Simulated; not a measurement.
Working through a ladder of methods at one geometry of CH7AlOSi, SMILES O[SiH2][CH2][AlH2]

With the program's Python interface.

`ch7alosi.xyz`
```text
11

O    -1.68250    0.90850   -0.63040
Si   -0.36770    1.08700    0.38600
C     0.24750   -0.61040    0.79360
Al    0.97430   -1.51740   -0.85320
H    -1.98820    1.88190   -0.85440
H    -0.75380    1.79440    1.62480
H     0.71580    1.86520   -0.28510
H    -0.48960   -1.18990    1.27300
H     1.13470   -0.50170    1.55560
H     2.06080   -0.87300   -1.70920
H     0.21390   -2.90170   -1.28030
```

Run as a notebook:

```python
from pathlib import Path

import dft
import numpy as np
```

```python
mol = dft.Crystal.molecule_from_extxyz("ch7alosi.xyz")
```

```python
job = mol.calculation().basis(gaussian="cc-pVDZ")
```

```python
print("functional    E (Ha)        dipole (D)   HOMO (eV)  LUMO (eV)")
for name in ["b3lyp", "hse06", "lc_wpbe", "cam_b3lyp"]:
    data = job.functional(name).forces().orbitals().run(threads=1, backend="cpu", runs_dir="runs").report
    lines = Path(data["orbitals_path"]).read_text().splitlines()
    field_of = lambda key: [line.split("=")[1].strip() for line in lines if line.startswith(key)]
    orbitals = [(27.211386 * float(e), s, float(n)) for e, s, n in zip(field_of("Ene="), field_of("Spin="), field_of("Occup="))]
    homo = max(e for e, _, n in orbitals if n > 0.5)
    lumo = min(e for e, _, n in orbitals if n < 0.5)
    dipole = 4.803205 * np.linalg.norm(data["charge_distribution"]["dipole_moment_e_ang"])
    print(f"{name:10s} {data['free_energy_ev'] / 27.211386246:14.6f} {dipole:9.3f} {homo:11.3f} {lumo:10.3f}")
```

    functional    E (Ha)        dipole (D)   HOMO (eV)  LUMO (eV)
    b3lyp         -649.515029     1.275      -7.357     -1.545
    hse06         -649.080229     1.292      -7.191     -1.719
    lc_wpbe       -649.226111     1.322     -10.270      0.695
    cam_b3lyp     -649.423446     1.307      -8.888     -0.398

Total energies depend on the basis set; only differences at equal settings carry meaning. The geometry is a force-field or estimated start, not a minimum of this method, and the basis set is short of its limit. A lower total doesn't mark the better method: functionals have no common bound, and MP2 and coupled cluster aren't variational. b3lyp holds the VWN-RPA fit, as in Gaussian; the form of ORCA and Turbomole is b3lyp5. Levels such as HOMO and LUMO are orbital energies: with these approximate functionals they aren't the ionisation energy and electron affinity, and their gap isn't the fundamental gap. For Al to Cl the sets with a tight d function, cc-pV(X+d)Z, are usual. hse06 follows the composition of plane-wave codes, whose totals differ by tens of mHa, up to about 0.1 Ha, from the form usual in Gaussian-basis programs (wpbeh). It ran for 21 s on 1 thread of Arm Neoverse V2, with other jobs on the host, peak memory 0.3 GiB.
